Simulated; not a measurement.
# ScB3: structure types compared, part 4 of 4

Which of 2 starting structures gives the lowest energy for ScB3? Each is relaxed alike.

DFT PBE, scalar-relativistic, plane waves, PAW. The steps go on from the part before.

### Step 8. Rough relaxation on the coarse mesh (candidate B)

File input.yaml:

```yaml
crystal:
  lattice:
    - [3.6574498895, 0.0, 0.0]
    - [0.0, 3.6574498895, 0.0]
    - [0.0, 0.0, 3.6574498895]
  atoms:
    - { symbol: Sc, position: [0.0, 0.0, 0.0] }
    - { symbol: B, position: [0.5, 0.0, 0.0] }
    - { symbol: B, position: [0.0, 0.5, 0.0] }
    - { symbol: B, position: [0.0, 0.0, 0.5] }
basis:
  ecutwfc: 420
kpoints:
  mp_grid: { grid: [6, 6, 6] }
hamiltonian:
  xc: pbe
scf:
  occupations: { method: gaussian, width: 0.1 }
  lower_state_search: "off"
output:
  forces: true
  stress: true
  eigenvalues: true
relax:
  adjacent_minimum: "off"
  f_tol: 0.04
  max_steps: 70
  cell: { stress_tol: 0.4 }
```

On the command line:

```bash
$ dft run input.yaml --threads 1 --pin off --max-ram 2560MiB --backend cpu --events-out ev --progress --plain --runs-dir out
```

Output:

```text
Warning: RAYON_NUM_THREADS=1 ignored (pool sized by the plan → 1); use --threads N
Engine: dft, x86_64-unknown-linux-gnu
Pseudopotentials: kind: paw
Pseudopotential: Sc, paw, valence charge 11, recommended cutoff 420 eV (normal), Sc.paw
Pseudopotential: B, paw, valence charge 3, recommended cutoff 420 eV (normal), B.paw
Functional definition: PBE
  parameter kappa = 0.804
  parameter beta = 0.06672455060314922
  exchange = pbe_x(kappa = kappa, mu = beta*pi^2/3)
  correlation = pbe_c(beta = beta)
Crystal: 4 atoms, lattice volume = 48.925 Å³
Basis set: ecut = 420 eV, 949 PW (Γ), exchange–correlation on 50×50×50 points (8 copies of the dense FFT grid, shifted against one another)
Bands: 14, of which v1, the nominal top of the filled ones, is band 10 counted from 1 (9 counted from 0)
Symmetry: 48 space group operations
Space group: Pm-3m (ITA 221), of the structure as read, at distance tolerance 3.7e-5 Å
k-points: 20 of 216
Non-local potential: Sc, projectors of the file, l = 0: 3, l = 1: 2, l = 2: 3, l = 3: 1
Non-local potential: B, projectors of the file, l = 0: 2, l = 1: 2, l = 2: 1
PAW form: soft (Blöchl's): semilocal exchange-correlation on the pseudo side does not see the compensation charge
PAW one-centre angular grid: Sc, 590 points (default); XC on 64 Gauss nodes
PAW one-centre angular grid: B, 110 points (default); XC on 64 Gauss nodes
Initial density: superposition of atomic densities (neutral atoms: chi_scale 0, normalization atom), corrected by the library's trained network
Initial wavefunctions: pseudopotential atomic-orbital guess
Functional: x = pbe(κ = 0.804, μ = 0.2195149727645171), c = pbe(β = 0.06672455060314922)
SCF iter   1: F=—  HF=-2586.805158 eV  |F-HF|=—  |Δ(HF+E_count)|=         —  Δρ=1.65e-2  dr2=1.40e-1  ethr=1.77e-3  ⟨swp⟩=4.7  Hψ=1396  notcnv=0
preconditioner: auto → LDOS  [metal: Δε(μ)=0.038 eV  Ē_g=5.588 eV  σ=0.100 eV  W_gap=0.21  n_scr=6 (ndim 8)  ℏωp=18.4 eV  f_vac=0.040  D(μ)=4.47/eV (n_scr^D=56)  β→1.0]
SCF iter   2: F=—  HF=-2586.779765 eV  |F-HF|=—  |Δ(HF+E_count)|=   2.54e-2  Δρ=6.67e-3  dr2=1.13e-2  ethr=7.01e-4  ⟨swp⟩=2.0  Hψ=700  notcnv=0  defer=2
SCF iter   3: F=—  HF=-2586.779399 eV  |F-HF|=—  |Δ(HF+E_count)|=   3.66e-4  Δρ=2.48e-3  dr2=4.50e-3  ethr=5.65e-5  ⟨swp⟩=2.0  Hψ=545  notcnv=0  defer=2
SCF iter   4: F=—  HF=-2586.778890 eV  |F-HF|=—  |Δ(HF+E_count)|=   5.09e-4  Δρ=1.25e-3  dr2=1.33e-3  ethr=2.25e-5  ⟨swp⟩=1.9  Hψ=384  notcnv=0  defer=2
SCF iter   5: F=—  HF=-2586.778626 eV  |F-HF|=—  |Δ(HF+E_count)|=   2.64e-4  Δρ=3.97e-4  dr2=1.11e-4  ethr=6.67e-6  ⟨swp⟩=2.1  Hψ=376  notcnv=0  defer=2
SCF iter   6: F=—  HF=-2586.778602 eV  |F-HF|=—  |Δ(HF+E_count)|=   2.38e-5  Δρ=6.17e-5  dr2=2.23e-6  ethr=5.56e-7  ⟨swp⟩=2.4  Hψ=418  notcnv=0  defer=2
SCF iter   7: F=—  HF=-2586.778609 eV  |F-HF|=—  |Δ(HF+E_count)|=   6.68e-6  Δρ=6.00e-6  dr2=1.89e-8  ethr=5.00e-10  ⟨swp⟩=4.1  Hψ=1320  notcnv=0
SCF iter   8: F=-2586.778609 eV  HF=-2586.778609 eV  |F-HF|=2.69e-10  |Δ(HF+E_count)|=   6.66e-9  Δρ=6.34e-7  dr2=1.34e-10  ethr=9.47e-11  ⟨swp⟩=2.0  Hψ=927  notcnv=0
SCF 1 converged in 8 iterations: F = -2586.778609 eV  dr2 = 1.34e-10
relax step   1: F+E_penalty+E_count = -2586.77860896 eV  Δ(F+E_penalty+E_count) = +0.000e0 eV  max|allowed force component| = 1.730e-30 eV/Å  Δτ_max = 0.0000 Å  P = +51.785 GPa  Ω = 48.925 Å³  (8 SCF iters, dr2 threshold 1.00e-7 eV, accepted)
Crystal: 4 atoms, lattice volume = 56.435 Å³
Basis set: ecut = 420 eV, 1141 PW (Γ), exchange–correlation on 50×50×50 points (8 copies of the dense FFT grid, shifted against one another)
Initial density: handed on by an earlier stage of this run
Initial wavefunctions: those handed on with the density
iter 1 solved again at ethr=2.08e-3 eV; its pass at ethr=3.10e-3 eV (dr2=4.16e-1 eV) is discarded
SCF iter   1: F=—  HF=-2588.881610 eV  |F-HF|=—  |Δ(HF+E_count)|=         —  Δρ=1.80e-2  dr2=4.23e-1  ethr=2.08e-3  ⟨swp⟩=1.1  Hψ=1983  notcnv=0
preconditioner: auto → LDOS  [metal: Δε(μ)=0.021 eV  Ē_g=5.138 eV  σ=0.100 eV  W_gap=0.12  n_scr=6 (ndim 8)  ℏωp=17.1 eV  f_vac=0.054  D(μ)=4.63/eV (n_scr^D=56)  β→1.0]
SCF iter   2: F=—  HF=-2588.783846 eV  |F-HF|=—  |Δ(HF+E_count)|=   9.78e-2  Δρ=8.77e-3  dr2=7.41e-2  ethr=2.08e-3  ⟨swp⟩=2.2  Hψ=435  notcnv=0
SCF iter   3: F=—  HF=-2588.778995 eV  |F-HF|=—  |Δ(HF+E_count)|=   4.85e-3  Δρ=3.84e-3  dr2=1.41e-2  ethr=3.70e-4  ⟨swp⟩=2.1  Hψ=432  notcnv=0
SCF iter   4: F=—  HF=-2588.776531 eV  |F-HF|=—  |Δ(HF+E_count)|=   2.46e-3  Δρ=1.09e-3  dr2=4.40e-4  ethr=7.05e-5  ⟨swp⟩=2.4  Hψ=487  notcnv=0
SCF iter   5: F=—  HF=-2588.776476 eV  |F-HF|=—  |Δ(HF+E_count)|=   5.56e-5  Δρ=4.07e-4  dr2=1.07e-4  ethr=2.20e-6  ⟨swp⟩=2.0  Hψ=501  notcnv=0
SCF iter   6: F=—  HF=-2588.776604 eV  |F-HF|=—  |Δ(HF+E_count)|=   1.29e-4  Δρ=1.13e-4  dr2=6.87e-6  ethr=5.34e-7  ⟨swp⟩=2.2  Hψ=397  notcnv=0
SCF iter   7: F=-2588.776605 eV  HF=-2588.776605 eV  |F-HF|=9.28e-9  |Δ(HF+E_count)|=   7.33e-7  Δρ=1.05e-5  dr2=4.66e-8  ethr=2.00e-9  ⟨swp⟩=3.6  Hψ=1319  notcnv=0
SCF 2 converged in 7 iterations: F = -2588.776605 eV  dr2 = 4.66e-8
relax step   2: F+E_penalty+E_count = -2588.77660499 eV  Δ(F+E_penalty+E_count) = -1.998e0 eV  max|allowed force component| = 8.217e-31 eV/Å  Δτ_max = 0.0000 Å  P = +35.095 GPa  Ω = 56.435 Å³  energy of the carried Pulay correction = -5.464e-3 eV  (7 SCF iters, dr2 threshold 4.00e-7 eV, accepted)
Crystal: 4 atoms, lattice volume = 64.677 Å³
Basis set: ecut = 420 eV, 1237 PW (Γ), exchange–correlation on 50×50×50 points (8 copies of the dense FFT grid, shifted against one another)
iter 1 solved again at ethr=1.74e-3 eV; its pass at ethr=3.10e-3 eV (dr2=3.48e-1 eV) is discarded
SCF iter   1: F=—  HF=-2590.310978 eV  |F-HF|=—  |Δ(HF+E_count)|=         —  Δρ=1.54e-2  dr2=3.56e-1  ethr=1.74e-3  ⟨swp⟩=1.0  Hψ=1959  notcnv=0
preconditioner: auto → LDOS  [metal: Δε(μ)=0.018 eV  Ē_g=4.791 eV  σ=0.100 eV  W_gap=0.10  n_scr=18 (ndim 8)  ℏωp=16.0 eV  f_vac=0.063  D(μ)=3.41/eV (n_scr^D=26)  β→1.0]
SCF iter   2: F=—  HF=-2590.214446 eV  |F-HF|=—  |Δ(HF+E_count)|=   9.65e-2  Δρ=5.89e-3  dr2=1.55e-2  ethr=1.74e-3  ⟨swp⟩=2.0  Hψ=458  notcnv=0
SCF iter   3: F=—  HF=-2590.223801 eV  |F-HF|=—  |Δ(HF+E_count)|=   9.36e-3  Δρ=1.92e-3  dr2=3.83e-3  ethr=7.73e-5  ⟨swp⟩=2.6  Hψ=554  notcnv=0
SCF iter   4: F=—  HF=-2590.223762 eV  |F-HF|=—  |Δ(HF+E_count)|=   3.89e-5  Δρ=6.95e-4  dr2=2.66e-4  ethr=1.92e-5  ⟨swp⟩=2.8  Hψ=534  notcnv=0
SCF iter   5: F=—  HF=-2590.224054 eV  |F-HF|=—  |Δ(HF+E_count)|=   2.92e-4  Δρ=6.94e-5  dr2=2.18e-6  ethr=1.33e-6  ⟨swp⟩=2.1  Hψ=465  notcnv=0
SCF iter   6: F=-2590.224057 eV  HF=-2590.224057 eV  |F-HF|=6.23e-8  |Δ(HF+E_count)|=   2.63e-6  Δρ=1.44e-5  dr2=1.58e-7  ethr=2.00e-9  ⟨swp⟩=6.7  Hψ=1455  notcnv=0
SCF 3 converged in 6 iterations: F = -2590.224057 eV  dr2 = 1.58e-7
relax step   3: F+E_penalty+E_count = -2590.22405689 eV  Δ(F+E_penalty+E_count) = -1.447e0 eV  max|allowed force component| = 4.622e-31 eV/Å  Δτ_max = 0.0000 Å  P = +22.350 GPa  Ω = 64.677 Å³  energy of the carried Pulay correction = -1.064e-2 eV  (6 SCF iters, dr2 threshold 4.00e-7 eV, accepted)
[... from here on, the SCF cycles and remarks between the steps are left out ...]
relax step   4: F+E_penalty+E_count = -2591.18245709 eV  Δ(F+E_penalty+E_count) = -9.584e-1 eV  max|allowed force component| = 3.292e-31 eV/Å  Δτ_max = 0.0000 Å  P = +12.484 GPa  Ω = 73.684 Å³  energy of the carried Pulay correction = -1.551e-2 eV  (7 SCF iters, dr2 threshold 4.00e-7 eV, accepted)
relax step   5: F+E_penalty+E_count = -2591.70039358 eV  Δ(F+E_penalty+E_count) = -5.179e-1 eV  max|allowed force component| = 1.417e-31 eV/Å  Δτ_max = 0.0000 Å  P = +4.939 GPa  Ω = 83.491 Å³  energy of the carried Pulay correction = -2.009e-2 eV  (7 SCF iters, dr2 threshold 4.00e-7 eV, accepted)
relax step   6: F+E_penalty+E_count = -2591.81458664 eV  Δ(F+E_penalty+E_count) = -1.142e-1 eV  max|allowed force component| = 8.258e-31 eV/Å  Δτ_max = 0.0000 Å  P = -0.710 GPa  Ω = 93.028 Å³  energy of the carried Pulay correction = -2.396e-2 eV  (7 SCF iters, dr2 threshold 4.00e-7 eV, accepted)
relax step   7: F+E_penalty+E_count = -2591.81810700 eV  Δ(F+E_penalty+E_count) = -3.520e-3 eV  max|allowed force component| = 3.739e-31 eV/Å  Δτ_max = 0.0000 Å  P = -0.020 GPa  Ω = 91.712 Å³  energy of the carried Pulay correction = -2.346e-2 eV  (6 SCF iters, dr2 threshold 4.00e-7 eV, accepted)
relax step   8: F+E_penalty+E_count = -2592.08204856 eV  Δ(F+E_penalty+E_count) = -2.639e-1 eV  max|allowed force component| = 2.424e-31 eV/Å  Δτ_max = 0.0000 Å  P = +2.760 GPa  Ω = 91.712 Å³  stress off target by 2.76e0 GPa  SCF on the basis re-selected at this cell (its energy is not comparable with the rows above)  (7 SCF iters)
relax step   9: F+E_penalty+E_count = -2592.14047024 eV  Δ(F+E_penalty+E_count) = -5.842e-2 eV  max|allowed force component| = 2.252e-30 eV/Å  Δτ_max = 0.0000 Å  P = +0.927 GPa  Ω = 97.068 Å³  energy of the carried Pulay correction = -1.951e-3 eV  (7 SCF iters, dr2 threshold 4.00e-7 eV, accepted)
relax step  10: F+E_penalty+E_count = -2592.14818153 eV  Δ(F+E_penalty+E_count) = -7.711e-3 eV  max|allowed force component| = 3.898e-31 eV/Å  Δτ_max = 0.0000 Å  P = +0.009 GPa  Ω = 100.309 Å³  energy of the carried Pulay correction = -3.505e-3 eV  (7 SCF iters, dr2 threshold 4.00e-7 eV, accepted)
iter 1 solved again at ethr=1.57e-7 eV; its pass at ethr=3.10e-3 eV (dr2=3.13e-5 eV) is discarded
SCF iter   1: F=—  HF=-2592.151519 eV  |F-HF|=—  |Δ(HF+E_count)|=         —  Δρ=1.03e-4  dr2=1.40e-6  ethr=1.57e-7  ⟨swp⟩=3.0  Hψ=2106  notcnv=0
preconditioner: auto → LDOS  [metal: Δε(μ)=0.017 eV  Ē_g=3.996 eV  σ=0.100 eV  W_gap=0.09  n_scr=18 (ndim 8)  ℏωp=12.8 eV  f_vac=0.086  D(μ)=10.16/eV (n_scr^D=146)  β→1.0]
SCF iter   2: F=—  HF=-2592.151546 eV  |F-HF|=—  |Δ(HF+E_count)|=   2.77e-5  Δρ=1.40e-5  dr2=1.12e-7  ethr=7.02e-9  ⟨swp⟩=2.0  Hψ=491  notcnv=0
SCF iter   3: F=—  HF=-2592.151546 eV  |F-HF|=—  |Δ(HF+E_count)|=   1.78e-8  Δρ=3.46e-6  dr2=7.70e-9  ethr=5.58e-10  ⟨swp⟩=2.0  Hψ=485  notcnv=0
SCF iter   4: F=-2592.151546 eV  HF=-2592.151546 eV  |F-HF|=1.58e-10  |Δ(HF+E_count)|=  8.52e-10  Δρ=6.31e-7  dr2=9.00e-10  ethr=1.28e-11  ⟨swp⟩=4.7  Hψ=1120  notcnv=0
SCF 11 converged in 4 iterations: F = -2592.151546 eV  dr2 = 9.00e-10
relax step  11: F+E_penalty+E_count = -2592.15154649 eV  Δ(F+E_penalty+E_count) = -3.365e-3 eV  max|allowed force component| = 3.698e-31 eV/Å  Δτ_max = 0.0000 Å  P = +0.004 GPa  Ω = 100.309 Å³  stress off target by 4.44e-3 GPa  SCF on the basis re-selected at this cell (its energy is not comparable with the rows above)  (4 SCF iters)
basis re-selected at this cell: Δ(F+E_penalty+E_count) = -3.365e-3 eV, ΔP = -0.005 GPa vs the last step (what re-selecting the basis moved, of the pressure what is left beyond the Pulay correction that the steps carried, after the strain that the cell walked since its last selection, with what the two solves' SCF thresholds leave and, on support functions, any second-order correction that the steps lacked; it is no measure of the basis error at this ecutwfc). This SCF's stress stands 4.44e-3 GPa from its target on what of the cell is left free (relax.cell.stress_tol is 4.00e-1 GPa) and its largest allowed force component is 3.70e-31 eV/Å (relax.f_tol is 4.00e-2 eV/Å): within both
SCF converged after 4 iterations
Free energy (F): -2592.151546 eV
Harris-Foulkes:  -2592.151546 eV  (|F-HF|=1.58e-10)
Internal energy: -2592.100757 eV  (E = F + TS)
E sigma→0 (E₀):  -2592.126152 eV
Entropy (-TS):   -0.050790 eV (-12.697 meV/atom)
Fermi energy:    1.268532 eV
--- Per-component energies (eV) ---
  E_band       = -259.403576
  E_kinetic    = 371.496756
  E_local      = -1562.042987  (includes V_loc(G=0)·N_el)
  E_nonlocal   = 130.582495
  E_hartree    = 575.438304
  E_xc         = -187.376587
  E_vxc        = -225.745568  (∫ρ·V_xc dr)
  E_paw        = -1191.330181  (= ΣΔE_a)
  E_vpaw       = -124.569834  (= ΣTr[D̂ρ^β])
  E_aug_tail   = 0.000006  (compensation charges beyond the density's cutoff)
  E_ewald      = -728.868563
  E_smearing   = -0.050790  (= −TS)
  E_closure    = -0.000000  (closes the sum)
  Σ components = -2592.151546   (vs F -2592.151546, Δ=0.00e0)
--- Forces (eV/Å), atoms counted from 1 ---
  atom   1  Sc     0.00000000     0.00000000     0.00000000
  atom   2  B     -0.00000000    -0.00000000    -0.00000000
  atom   3  B      0.00000000     0.00000000    -0.00000000
  atom   4  B      0.00000000     0.00000000    -0.00000000
  max |Σ_I F_I| component: 6.25e-31 eV/Å
--- Stress (GPa, compression-positive) ---
        0.004435       0.000000      -0.000000
        0.000000       0.004435      -0.000000
       -0.000000      -0.000000       0.004435
  P = ⅓ Tr σ = 0.0044 GPa (0.044 kbar)
--- Band table (eV; the first three rows and the last of 20) ---
  k-point 0: bands = ["-46.2565", "-25.0098", "-25.0098", "-25.0098", "-5.5629", "-2.9346", "-2.9346", "1.0842", "1.0842", "1.0842", "3.9638", "3.9638", "3.9638", "4.5163"]
  k-point 1: bands = ["-46.2565", "-25.0107", "-25.0096", "-25.0096", "-5.4240", "-3.0191", "-2.9117", "0.9237", "1.1607", "1.1607", "3.2570", "3.2570", "3.7859", "4.1943"]
  k-point 2: bands = ["-46.2565", "-25.0124", "-25.0092", "-25.0092", "-5.0756", "-3.2826", "-2.8644", "0.7027", "1.3950", "1.3950", "2.4455", "2.4455", "3.2780", "3.4654"]
  k-point 19: bands = ["-46.2566", "-25.0116", "-25.0116", "-25.0116", "-2.9516", "-2.9516", "-2.9516", "-0.7314", "0.1680", "0.1680", "0.1680", "1.0396", "1.0396", "5.5069"]
--- Relaxed structure (9 steps of the walk, 9 accepted, 2 SCFs on fresh bases) ---
  F+E_penalty+E_count = -2592.15154649 eV   max|allowed force component| = 3.698e-31 eV/Å   (the final SCF, on the basis selected at the relaxed cell)
  cell:  # Å, volume = 100.3087 Å³
    - [4.646360749544587, 7.507114429059411e-33, -6.0345804924133374e-33]
    - [2.756487232904231e-33, 4.646360749544587, 0.0]
    - [-5.5209991739100757e-33, 0.0, 4.646360749544587]
  atoms:
    - { symbol: Sc, position: [8.22776970027034e-37, 1.3798655434807685e-36, 1.7141186875528666e-37] }
    - { symbol: B, position: [0.5, 3.85676704700043e-37, -2.3997661625760877e-37] }
    - { symbol: B, position: [-2.4683309100794285e-36, 0.5, 3.085413637600398e-37] }
    - { symbol: B, position: [-1.3712949500432099e-36, 2.5797486247693107e-36, 0.5] }
```

Run time: 18 s. Hardware: 1 thread of Intel Xeon Platinum 8259CL at 2.50GHz (Skylake/Cascade Lake), shared host; peak memory 0.43 GiB.

Relaxation path:

| step | energy from step 1 (eV/cell) | largest force component (eV/Å) | pressure (GPa) | volume (Å³) |
| --- | --- | --- | --- | --- |
| 1 | 0.0000 | 0.0000 | 51.78 | 48.93 |
| 2 | -1.9980 | 0.0000 | 35.09 | 56.44 |
| 3 | -3.4454 | 0.0000 | 22.35 | 64.68 |
| 4 | -4.4038 | 0.0000 | 12.48 | 73.68 |
| 5 | -4.9218 | 0.0000 | 4.94 | 83.49 |
| 6 | -5.0360 | 0.0000 | -0.71 | 93.03 |
| 7 | -5.0395 | 0.0000 | -0.02 | 91.71 |
| 8 | -5.3034 | 0.0000 | 2.76 | 91.71 |
| 9 | -5.3619 | 0.0000 | 0.93 | 97.07 |
| 10 | -5.3696 | 0.0000 | 0.01 | 100.31 |
| 11 | -5.3729 | 0.0000 | 0.00 | 100.31 |

Step 1 is the start. Steps 8, 11 each repeat the geometry before them on a plane-wave basis chosen anew, so the energy can jump there without any move.

|  | before | after | change |
| --- | --- | --- | --- |
| a (Å) | 3.657 | 4.646 | +27.0 % |
| b (Å) | 3.657 | 4.646 | +27.0 % |
| c (Å) | 3.657 | 4.646 | +27.0 % |
| volume (Å³/atom) | 12.23 | 25.08 | +105.0 % |
| shortest distance (Å) | 1.829 | 2.323 | +27.0 % |
| space group (0.01 Å) | Pm-3m | Pm-3m | same |

Forces and stress were held to the start's 48 operations: a distortion of lower symmetry was not tested.

### Step 9. Relaxing cell and atoms (candidate B)

File input.yaml:

```yaml
crystal:
  lattice:
    - [4.6463607495, 0.0, 0.0]
    - [0.0, 4.6463607495, 0.0]
    - [0.0, 0.0, 4.6463607495]
  atoms:
    - { symbol: Sc, position: [0.0, 0.0, 0.0] }
    - { symbol: B, position: [0.5, 0.0, 0.0] }
    - { symbol: B, position: [0.0, 0.5, 0.0] }
    - { symbol: B, position: [0.0, 0.0, 0.5] }
basis:
  ecutwfc: 420
kpoints:
  mp_grid: { grid: [10, 10, 10] }
hamiltonian:
  xc: pbe
scf:
  occupations: { method: gaussian, width: 0.1 }
output:
  forces: true
  stress: true
  eigenvalues: true
relax:
  adjacent_minimum: "off"
  f_tol: 0.01
  max_steps: 80
  cell: { stress_tol: 0.05 }
```

On the command line:

```bash
$ dft run input.yaml --threads 1 --pin off --max-ram 2560MiB --backend cpu --events-out ev --progress --plain --runs-dir out
```

Output (excerpt; [...] marks lines left out):

```text
Warning: RAYON_NUM_THREADS=1 ignored (pool sized by the plan → 1); use --threads N
[...]
[... 4 set-up lines as earlier in the session ...]
[...]
Crystal: 4 atoms, lattice volume = 100.309 Å³
[...]
  cell:  # Å, volume = 100.0966 Å³
    - [4.64308239573361, 6.419766481290785e-35, 3.2098832406453924e-35]
    - [6.419766481290785e-35, 4.64308239573361, 0.0]
    - [3.2098832406453924e-35, 0.0, 4.64308239573361]
  atoms:
    - { symbol: Sc, position: [-2.8065299635903586e-35, 5.1812860866283554e-36, -6.476607608285444e-37] }
    - { symbol: B, position: [0.5, -2.0725144346513422e-35, 1.942982282485633e-36] }
    - { symbol: B, position: [2.0293370505961054e-35, 0.5, -1.5112084419332703e-36] }
    - { symbol: B, position: [4.317738405523616e-37, 8.635476811047258e-36, 0.5] }
```

Wall time 15 s (1 thread of Intel Xeon Platinum 8259CL at 2.50GHz (Skylake/Cascade Lake), shared host); peak memory 0.46 GiB.

Step by step:

| step | E - E(step 1) (eV/cell) | largest force component (eV/Å) | pressure (GPa) | volume (Å³) |
| --- | --- | --- | --- | --- |
| 1 | 0.0000 | 0.0000 | -0.09 | 100.31 |
| 2 | -0.0001 | 0.0000 | -0.02 | 100.10 |
| 3 | -0.0001 | 0.0000 | -0.02 | 100.10 |

Step 1 is the start. Step 3 repeats the geometry before it on a plane-wave basis chosen anew for that cell, so its energy need not be comparable with the rows above.

|  | before | after | change |
| --- | --- | --- | --- |
| a (Å) | 4.646 | 4.643 | -0.1 % |
| b (Å) | 4.646 | 4.643 | -0.1 % |
| c (Å) | 4.646 | 4.643 | -0.1 % |
| volume (Å³/atom) | 25.08 | 25.02 | -0.2 % |
| shortest distance (Å) | 2.323 | 2.322 | -0.1 % |
| space group (0.01 Å) | Pm-3m | Pm-3m | same |

The run keeps the 48 symmetry operations of the start, so it could not have lowered the symmetry.

### Step 10. Changed: xc lda

File input.yaml:

```yaml
crystal:
  lattice:
    - [4.6430823957, 0.0, 0.0]
    - [0.0, 4.6430823957, 0.0]
    - [0.0, 0.0, 4.6430823957]
  atoms:
    - { symbol: Sc, position: [0.0, 0.0, 0.0] }
    - { symbol: B, position: [0.5, 0.0, 0.0] }
    - { symbol: B, position: [0.0, 0.5, 0.0] }
    - { symbol: B, position: [0.0, 0.0, 0.5] }
basis:
  ecutwfc: 420
kpoints:
  mp_grid: { grid: [10, 10, 10] }
hamiltonian:
  xc: lda
scf:
  occupations: { method: gaussian, width: 0.1 }
output:
  forces: true
  eigenvalues: true
  stress: true
```

On the command line:

```bash
$ dft run input.yaml --threads 1 --pin off --max-ram 2560MiB --backend cpu --events-out ev --progress --plain --runs-dir out
```

Output (excerpt; [...] marks lines left out):

```text
Warning: RAYON_NUM_THREADS=1 ignored (pool sized by the plan → 1); use --threads N
[...]
[... 3 set-up lines as earlier in the session ...]
Functional definition: SPW92
[...]
Crystal: 4 atoms, lattice volume = 100.097 Å³
Basis set: ecut = 420 eV, 1935 PW (Γ)
[...]
  atom   4  B      0.00000000     0.00000000     0.00000000
[...]
--- Stress (GPa, compression-positive) ---
       -2.851313       0.000000       0.000000
        0.000000      -2.851313       0.000000
        0.000000       0.000000      -2.851313
  P = ⅓ Tr σ = -2.8513 GPa (-28.513 kbar)
--- Band table (eV; the first three rows and the last of 56) ---
  k-point 0: bands = ["-45.9659", "-25.0065", "-25.0065", "-25.0065", "-5.6724", "-2.9865", "-2.9865", "0.8805", "0.8805", "0.8805", "3.7583", "3.7583", "3.7583", "4.2049"]
[...]
```

Run time: 4.7 s. Hardware: 1 thread of Intel Xeon Platinum 8259CL at 2.50GHz (Skylake/Cascade Lake), shared host; peak memory 0.42 GiB.

| run | ending | energy change | pressure (GPa) | gap (eV) | force (eV/Å) | cycles | time |
| --- | --- | --- | --- | --- | --- | --- | --- |
| step 9 | converged | - | 0.0 | 0.00 | 0.00 | - | 15 s |
| variant | converged | not comparable | -2.9 | 0.00 | 0.00 | 7 | 4.7 s |

After a change of functional the difference of the totals has no physical meaning; the pressure goes from 0.0 to -2.9 GPa. At this fixed cell a lower pressure means that this functional prefers a smaller volume than the reference.

### Step 11. Results

What follows sums up all 4 parts. Changes of volume or cell count from the first structure of part 1.

Formation energies count from the elements, computed with the same settings in runs not shown here.

| candidate | start | space group at the end | atoms | volume (Å³/atom) | energy above the lowest (meV/atom) | gap on the mesh (eV) | formation energy (eV/atom) |
| --- | --- | --- | --- | --- | --- | --- | --- |
| A | K3N type (P6_3/mcm, No. 193) | P6/mmm | 4 | 9.72 | 0.0 | 0.00 | -0.246 |
| B | ReO3 type (Pm-3m, No. 221) | Pm-3m | 4 | 25.02 | 3090.8 | 0.00 | +2.845 |

**Reading.** The lowest is A, in P6/mmm; B follows 3091 meV/atom higher. Other structures, not tried here, may lie lower. Candidate A ended in another space group than at the start: P6_3/mcm to P6/mmm. With -0.25 eV/atom the lowest lies under the elements, which doesn't yet make it stable against other compounds of them.
